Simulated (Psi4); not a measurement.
# B3LYP/cc-pVTZ (sweep point 5) run of GaF (SMILES [F][Ga])

Aim: the vertical ionisation energy of GaF at B3LYP/cc-pVTZ (sweep point 5), from 2 runs. Input form: a Python script.

The calculation is run with Psi4 1.11.

4 further runs of the same task are left out: 4 set aside as unsound or not needed.

### Step 1. The molecule

GaF has 2 atoms, charge 0, and is taken as a singlet. As SMILES, `[F][Ga]`. Geometry: a GFN2-xTB relaxation, a rough one for these elements and not checked as a minimum.

Bond lengths: F1–Ga2 1.799 Å.

### Step 2. A single-point energy at B3LYP/cc-pVTZ (sweep point 5)

Contents of run.py:

```python
import psi4

psi4.set_memory('1600 MB')
psi4.set_num_threads(1)
psi4.core.set_output_file('output.dat', False)

mol = psi4.geometry("""
0 1
F      0.00000000     0.00000000     0.00000000
Ga     0.00000000     0.00000000     3.39990076
units au
symmetry c1
""")

psi4.set_options({
    'basis': 'cc-pVTZ',
    'reference': 'rks',
    'puream': True,
    'scf_type': 'pk',
    'dft_radial_points': 99,
    'dft_spherical_points': 590,
    'd_convergence': 1e-06,
    'e_convergence': 1e-06,
})

energy_value, wavefunction = psi4.energy("b3lyp", return_wfn=True)
print(f'b3lyp energy: {energy_value:.10f} Eh')
```

Launch:

```
$ python run.py
```

output.dat:

```text
[...]
  Running in c1 symmetry.
[...]
  Nuclear repulsion =   82.061218751573207
[...]
  Multiplicity = 1
[...]
  Nalpha       = 20
  Nbeta        = 20
[...]
    Number of basis functions: 73
[...]
   @RKS iter   1: -2023.88457156632876   -2.84796e+00   2.46988e-02 DIIS/ADIIS
[...]
   @RKS iter   8: -2024.88168690935026   -5.06209e-08   6.44748e-07 DIIS
[...]
    Orbital Energies [Eh]
    ---------------------
    Doubly Occupied:
       1A   -372.578842     2A    -45.939776     3A    -40.692037
       4A    -40.692037     5A    -40.689420     6A    -24.614907
       7A     -5.510081     8A     -3.793555     9A     -3.793555
      10A     -3.786095    11A     -1.107388    12A     -0.847587
      13A     -0.847587    14A     -0.842159    15A     -0.842159
      16A     -0.837276    17A     -0.438432    18A     -0.368739
      19A     -0.368739    20A     -0.283272
[...]
  @RKS Final Energy: -2024.88168690935026
   => Energetics <=
    Nuclear Repulsion Energy =             82.0612187515732074
    One-Electron Energy =               -2987.6009757989090758
    Two-Electron Energy =                 949.5368923276836313
    DFT Exchange-Correlation Energy =     -68.8788221896978428
    Empirical Dispersion Energy =           0.0000000000000000
    VV10 Nonlocal Energy =                  0.0000000000000000
    Total Energy =                      -2024.8816869093500372
[...]
 Multipole Moments:
 ------------------------------------------------------------------------------------
     Multipole            Electronic (a.u.)      Nuclear  (a.u.)        Total (a.u.)
 ------------------------------------------------------------------------------------
 L = 1.  Multiply by 2.5417464519 to convert [e a0] to [Debye]
 Dipole X            :          0.0000000            0.0000000            0.0000000
 Dipole Y            :          0.0000000            0.0000000            0.0000000
 Dipole Z            :          2.1040406           -1.2134090            0.8906316
 Magnitude           :                                                    0.8906316
[...]
```

The script printed:

```text
b3lyp energy: -2024.8816869094 Eh
```

Wall time 10 s (1 thread of Intel Xeon Gold 6455B (Sapphire Rapids), shared host); peak memory 1.3 GiB.

### Step 3. The doublet cation

Contents of fga.py:

```python
import psi4

psi4.set_memory('1600 MB')
psi4.set_num_threads(1)
psi4.set_output_file('output.dat', False)

mol = psi4.geometry("""
1 2
F      0.00000000     0.00000000     0.00000000
Ga     0.00000000     0.00000000     3.39990076
units bohr
symmetry c1
""")

psi4.set_options({
    'reference': 'uks',
    'puream': True,
    'scf_type': 'pk',
    'dft_radial_points': 99,
    'dft_spherical_points': 590,
    'd_convergence': 1e-06,
    'e_convergence': 1e-06,
    'maxiter': 150,
})

energy_value, wavefunction = psi4.energy("b3lyp/cc-pVTZ", return_wfn=True)
print(f'total energy {energy_value:.8f} hartree = {energy_value * 27.211386:.5f} eV')
```

Launch:

```
$ python fga.py
```

output.dat:

```text
[...]
  Running in c1 symmetry.
[...]
  Nuclear repulsion =   82.061218751573207
[...]
  Multiplicity = 2
[...]
  Nalpha       = 20
  Nbeta        = 19
[...]
    Number of basis functions: 73
[...]
   @UKS iter   1: -2023.59788021535132   -2.56127e+00   2.41310e-02 ADIIS/DIIS
[...]
   @UKS iter   9: -2024.49075644179902   -4.17685e-09   4.82030e-07 DIIS
[...]
   @S^2 Observed:                7.548951068E-01
[...]
    Orbital Energies [Eh]
    ---------------------
    Alpha Occupied:
       1A   -372.934418     2A    -46.291259     3A    -41.043649
       4A    -41.043649     5A    -41.041565     6A    -24.942688
       7A     -5.865277     8A     -4.148386     9A     -4.148386
      10A     -4.141650    11A     -1.422566    12A     -1.201125
      13A     -1.201125    14A     -1.196340    15A     -1.196340
      16A     -1.190858    17A     -0.758707    18A     -0.665518
      19A     -0.665518    20A     -0.610087
    Alpha Virtual:
      21A     -0.332968    22A     -0.332968    23A     -0.236628
      24A     -0.117775    25A     -0.040417    26A     -0.040417
[...]
  @UKS Final Energy: -2024.49075644179902
   => Energetics <=
    Nuclear Repulsion Energy =             82.0612187515732074
    One-Electron Energy =               -2974.0760909677628661
    Two-Electron Energy =                 936.1575456915176119
    DFT Exchange-Correlation Energy =     -68.6334299171269890
    Empirical Dispersion Energy =           0.0000000000000000
    VV10 Nonlocal Energy =                  0.0000000000000000
    Total Energy =                      -2024.4907564417992489
[...]
 Multipole Moments:
 ------------------------------------------------------------------------------------
     Multipole            Electronic (a.u.)      Nuclear  (a.u.)        Total (a.u.)
 ------------------------------------------------------------------------------------
 L = 1.  Multiply by 2.5417464519 to convert [e a0] to [Debye]
 Dipole X            :          0.0000000            0.0000000            0.0000000
 Dipole Y            :          0.0000000            0.0000000            0.0000000
 Dipole Z            :          2.6824528           -1.2134090            1.4690438
 Magnitude           :                                                    1.4690438
[...]
```

Standard output:

```text
total energy -2024.49075644 hartree = -55089.19943 eV
```

Run time: 11 s. Hardware: 1 thread of Intel Xeon Gold 6455B (Sapphire Rapids), shared host; peak memory 1.3 GiB.

### Step 4. Results

Level: B3LYP/cc-pVTZ (sweep point 5).

| quantity | value |
| --- | --- |
| singlet GaF: total energy | -2024.88169 Eh |
| singlet GaF: dipole moment | 2.26 D |
| singlet GaF: HOMO energy | -7.71 eV |
| singlet GaF: LUMO energy | -1.66 eV |
| singlet GaF: HOMO–LUMO gap | 6.05 eV |
| doublet cation: total energy | -2024.49076 Eh |
| doublet cation: HOMO energy (highest over α and β) | -16.60 eV |
| doublet cation: LUMO energy (lowest over α and β) | -13.63 eV |
| doublet cation: ⟨S²⟩ | 0.755 |
| vertical ionisation energy (to the doublet cation) | 10.638 eV |

Removing an electron at fixed nuclei costs 10.64 eV (245 kcal/mol). −ε(HOMO) before ionisation, 7.71 eV, is 2.93 eV below this ionisation energy.
